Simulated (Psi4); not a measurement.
**BLYP/def2-TZVPPD (core potential) run of AlI (iodoaluminum)**

Aim: the vertical ionisation energy of AlI (iodoaluminum) at BLYP/def2-TZVPPD (core potential), from 2 runs. 

The results are computed with Psi4 1.11.

10 further runs of the same task are left out: 9 that didn't finish, 1 set aside as unsound or not needed.

## (1) The structure to begin with

AlI: 2 atoms, total charge 0, spin state singlet. As SMILES, `[Al][I]`. The bond length is the measured one.

Bond lengths: Al1–I2 2.537 Å.

## (2) Energy and forces at BLYP/def2-TZVPPD (core potential)

File ali.xyz:

```xyz
2
AlI
Al     0.000000     0.000000     0.000000
I      0.000000     0.000000     2.537102
```

File ali.py:

```python
import psi4

psi4.set_memory(1600000000)
psi4.set_num_threads(1)
psi4.set_output_file('ali.out', False)

with open('ali.xyz') as f:
    atoms = ''.join(f.readlines()[2:])
mol = psi4.geometry('0 1\n' + atoms + 'symmetry c1')

options = {'puream': True, 'e_convergence': 1e-09, 'd_convergence': 1e-08, 'scf_type': 'pk', 'dft_radial_points': 99, 'dft_spherical_points': 590}
psi4.set_options(options)

e, wfn = psi4.gradient('blyp/def2-TZVPPD', return_wfn=True)
print('gradient / Eh bohr^-1')
print(e.np.round(6))
print(f'energy = {wfn.energy():.10f} Eh')
```

Started as:

```
$ python ali.py
```

ali.out (excerpt; [...] marks lines left out):

```text
[...]
    !!!  WARNING: ECP capability is in beta. Please check occupations closely.  !!!
[...]
  Running in c1 symmetry.
[...]
  Nuclear repulsion =   67.787023725396139
[...]
  Multiplicity = 1
[...]
  Nalpha       = 19
  Nbeta        = 19
[...]
    Number of basis functions: 107
[...]
   @RKS iter   1:  -539.24770229061926   -1.39579e+00   1.18378e-02 DIIS/ADIIS
[...]
   @RKS iter  13:  -540.14344266888384   -1.14596e-10   8.55647e-09 DIIS
[...]
    Orbital Energies [Eh]
    ---------------------
    Doubly Occupied:
       1A    -55.460383     2A     -6.594383     3A     -4.654375
       4A     -4.652412     5A     -4.652412     6A     -3.959954
       7A     -2.570905     8A     -2.570905     9A     -2.566872
      10A     -1.791218    11A     -1.790117    12A     -1.790117
      13A     -1.788325    14A     -1.788324    15A     -0.620507
      16A     -0.328363    17A     -0.238045    18A     -0.238045
      19A     -0.209258
[...]
  @RKS Final Energy:  -540.14344266888384
   => Energetics <=
    Nuclear Repulsion Energy =             67.7870237253961392
    One-Electron Energy =                -990.4887032054830343
    Two-Electron Energy =                 423.3443339302970685
    DFT Exchange-Correlation Energy =     -40.7860971190939949
    Empirical Dispersion Energy =           0.0000000000000000
    VV10 Nonlocal Energy =                  0.0000000000000000
    Total Energy =                       -540.1434426688838357
[...]
 Multipole Moments:
 ------------------------------------------------------------------------------------
     Multipole            Electronic (a.u.)      Nuclear  (a.u.)        Total (a.u.)
 ------------------------------------------------------------------------------------
 L = 1.  Multiply by 2.5417464519 to convert [e a0] to [Debye]
 Dipole X            :         -0.0000004            0.0000000           -0.0000004
 Dipole Y            :          0.0000020            0.0000000            0.0000020
 Dipole Z            :         29.7255975          -30.3836614           -0.6580639
 Magnitude           :                                                    0.6580639
[...]
  -Total Gradient:
     Atom            X                  Y                   Z
    ------   -----------------  -----------------  -----------------
       1       -0.000000000327     0.000000001281     0.008880721949
       2        0.000000000327    -0.000000001280    -0.008881448633
[...]
```

The script printed:

```text
gradient / Eh bohr^-1
[[-0.        0.        0.008881]
 [ 0.       -0.       -0.008881]]
energy = -540.1434426689 Eh
```

Wall time 23 s (1 thread of Intel Xeon Platinum 8259CL at 2.50GHz (Skylake/Cascade Lake), shared host); peak memory 0.6 GiB.

## (3) The doublet cation at the same level

File calc.in:

```
memory 1600 MB

molecule mol {
  1 2
  Al
  I 1 R2

  R2 = 2.537102
  symmetry c1
}

set {
  basis def2-TZVPPD
  reference uks
  puream true
  e_convergence 1e-09
  d_convergence 1e-08
  scf_type pk
  dft_radial_points 99
  dft_spherical_points 590
  maxiter 100
}

e, wfn = gradient("blyp", return_wfn=True)
```

Started as:

```
$ psi4 -i calc.in -o calc.out -n 1
```

calc.out (excerpt; [...] marks lines left out):

```text
[...]
    !!!  WARNING: ECP capability is in beta. Please check occupations closely.  !!!
[...]
  Running in c1 symmetry.
[...]
  Nuclear repulsion =   67.787023725396139
[...]
  Multiplicity = 2
[...]
  Nalpha       = 19
  Nbeta        = 18
[...]
    Number of basis functions: 107
[...]
   @UKS iter   1:  -538.98691577452882   -1.13500e+00   1.11745e-02 DIIS/ADIIS
[...]
   @UKS iter  15:  -539.82868443148459   -8.98126e-12   2.62534e-09 DIIS
[...]
   @S^2 Observed:                7.530807716E-01
[...]
  @UKS Final Energy:  -539.82868443148459
   => Energetics <=
    Nuclear Repulsion Energy =             67.7870237253961392
    One-Electron Energy =                -981.2098380756417555
    Two-Electron Energy =                 414.1381695383972783
    DFT Exchange-Correlation Energy =     -40.5440396196362229
    Empirical Dispersion Energy =           0.0000000000000000
    VV10 Nonlocal Energy =                  0.0000000000000000
    Total Energy =                       -539.8286844314845894
[...]
 Multipole Moments:
 ------------------------------------------------------------------------------------
     Multipole            Electronic (a.u.)      Nuclear  (a.u.)        Total (a.u.)
 ------------------------------------------------------------------------------------
 L = 1.  Multiply by 2.5417464519 to convert [e a0] to [Debye]
 Dipole X            :         -0.0000000            0.0000000           -0.0000000
 Dipole Y            :          0.0000000            0.0000000            0.0000000
 Dipole Z            :         27.4912581          -30.3836614           -2.8924033
 Magnitude           :                                                    2.8924033
[...]
  -Total Gradient:
     Atom            X                  Y                   Z
    ------   -----------------  -----------------  -----------------
       1       -0.000000000006     0.000000000153    -0.012241083634
       2        0.000000000006    -0.000000000153     0.012242265489
[...]
```

It took 28 s on 1 thread of Intel Xeon Platinum 8259CL at 2.50GHz (Skylake/Cascade Lake), shared host; peak memory 0.6 GiB.

## (4) Summary of results

Level: BLYP/def2-TZVPPD (core potential).

| quantity | value |
| --- | --- |
| singlet AlI: total energy | -540.14344 Eh |
| singlet AlI: dipole moment | 1.67 D |
| singlet AlI: HOMO energy | -5.69 eV |
| singlet AlI: LUMO energy | -2.45 eV |
| singlet AlI: HOMO–LUMO gap | 3.25 eV |
| singlet AlI: largest force on an atom | 0.457 eV/Å |
| doublet cation: total energy | -539.82868 Eh |
| doublet cation: HOMO energy (highest over α and β) | -12.14 eV |
| doublet cation: LUMO energy (lowest over α and β) | -11.46 eV |
| doublet cation: ⟨S²⟩ | 0.753 |
| doublet cation: largest force on an atom | 0.630 eV/Å |
| vertical ionisation energy (to the doublet cation) | 8.565 eV |

In words: Removing an electron at fixed nuclei costs 8.57 eV (826 kJ/mol). The largest force (singlet AlI) is 0.46 eV/Å: the shape isn't a stationary point for this species at this level. The negative HOMO energy of the first species, 5.69 eV, lies 2.87 eV below that difference.
